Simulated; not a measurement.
# Y4Be: what a guessed cell relaxes into

The task: take a trial cell of Y4Be to zero force and stress.

Method: DFT PBE, scalar-relativistic, plane waves, PAW.

### Step 1. The system as given

The structure is cubic, space group Im-3m (No. 229). Conventional cell: a = 6.314 Å, b = 6.314 Å, c = 6.314 Å, α = 90.00°, β = 90.00°, γ = 90.00°. Around Y (site symmetry -3m) lie 2 Be at 2.73 Å. Be (site symmetry m-3m) is surrounded by 8 Y at 2.73 Å.

Structure file:

```cif
data_structure
_symmetry_space_group_name_H-M 'Im-3m'
_symmetry_Int_Tables_number 229
_cell_length_a 6.3136
_cell_length_b 6.3136
_cell_length_c 6.3136
_cell_angle_alpha 90.000
_cell_angle_beta 90.000
_cell_angle_gamma 90.000
_cell_volume 251.67
loop_
_atom_site_label
_atom_site_type_symbol
_atom_site_symmetry_multiplicity
_atom_site_Wyckoff_symbol
_atom_site_fract_x
_atom_site_fract_y
_atom_site_fract_z
_atom_site_occupancy
Y1 Y 8 c 0.25000 0.25000 0.25000 1
Be1 Be 2 a 0.00000 0.00000 0.00000 1
```

The cell is invented: random cell by space group and Wyckoff sites (Im-3m, No. 229). The dimensions are guesses.

### Step 2. A first look at the guess

Contents of input.yaml:

```yaml
crystal:
  lattice:
    - [-3.15681452, 3.15681452, 3.15681452]
    - [3.15681452, -3.15681452, 3.15681452]
    - [3.15681452, 3.15681452, -3.15681452]
  atoms:
    - { symbol: "Y", position: [0.5, 0.5, 0.5] }
    - { symbol: "Y", position: [0.0, 0.0, 0.5] }
    - { symbol: "Y", position: [0.0, 0.5, 0.0] }
    - { symbol: "Y", position: [0.5, 0.0, 0.0] }
    - { symbol: Be, position: [0.0, 0.0, 0.0] }
basis:
  ecutwfc: 420
kpoints:
  mp_grid: { grid: [4, 4, 4] }
hamiltonian:
  xc: pbe
scf:
  occupations: { method: gaussian, width: 0.1 }
  lower_state_search: "off"
output:
  forces: true
  stress: true
  eigenvalues: true
```

Command:

```console
$ dft run input.yaml --threads 1 --pin off --max-ram 2048MiB --backend cpu --events-out ev --progress --plain --runs-dir out
```

Further runs follow: coarse relaxation; final relaxation.

Before running it: what results should come out? Wanted: conventional cell; volume; energy over the elements; gap on the mesh.

The runs gave:

| quantity | value |
| --- | --- |
| symmetry at the end (tolerance 0.05 Å) | space group Im-3m (No. 229) |
| conventional cell | a = 6.666 Å, b = 6.666 Å, c = 6.666 Å, α = 90.00°, β = 90.00°, γ = 90.00° |
| volume | 29.62 Å³/atom |
| energy over the elements | +0.48 eV/atom |
| gap on the mesh | none (metal) |

What this shows: The space group Im-3m (No. 229) is kept, and the volume per atom grows by 17.7 %. With a positive formation energy it can't be a ground state. No distortion of lower symmetry was tried.

Wall time of the runs with 5 atoms in the input, where recorded: PBE single point, 3 s; PBE cell relaxation (2 runs), 9.8 to 27 s each. They ran on one thread of AMD EPYC 7R43 (Zen 3). Each time covers all that its run computed. The hosts were shared, and the program was a development build.
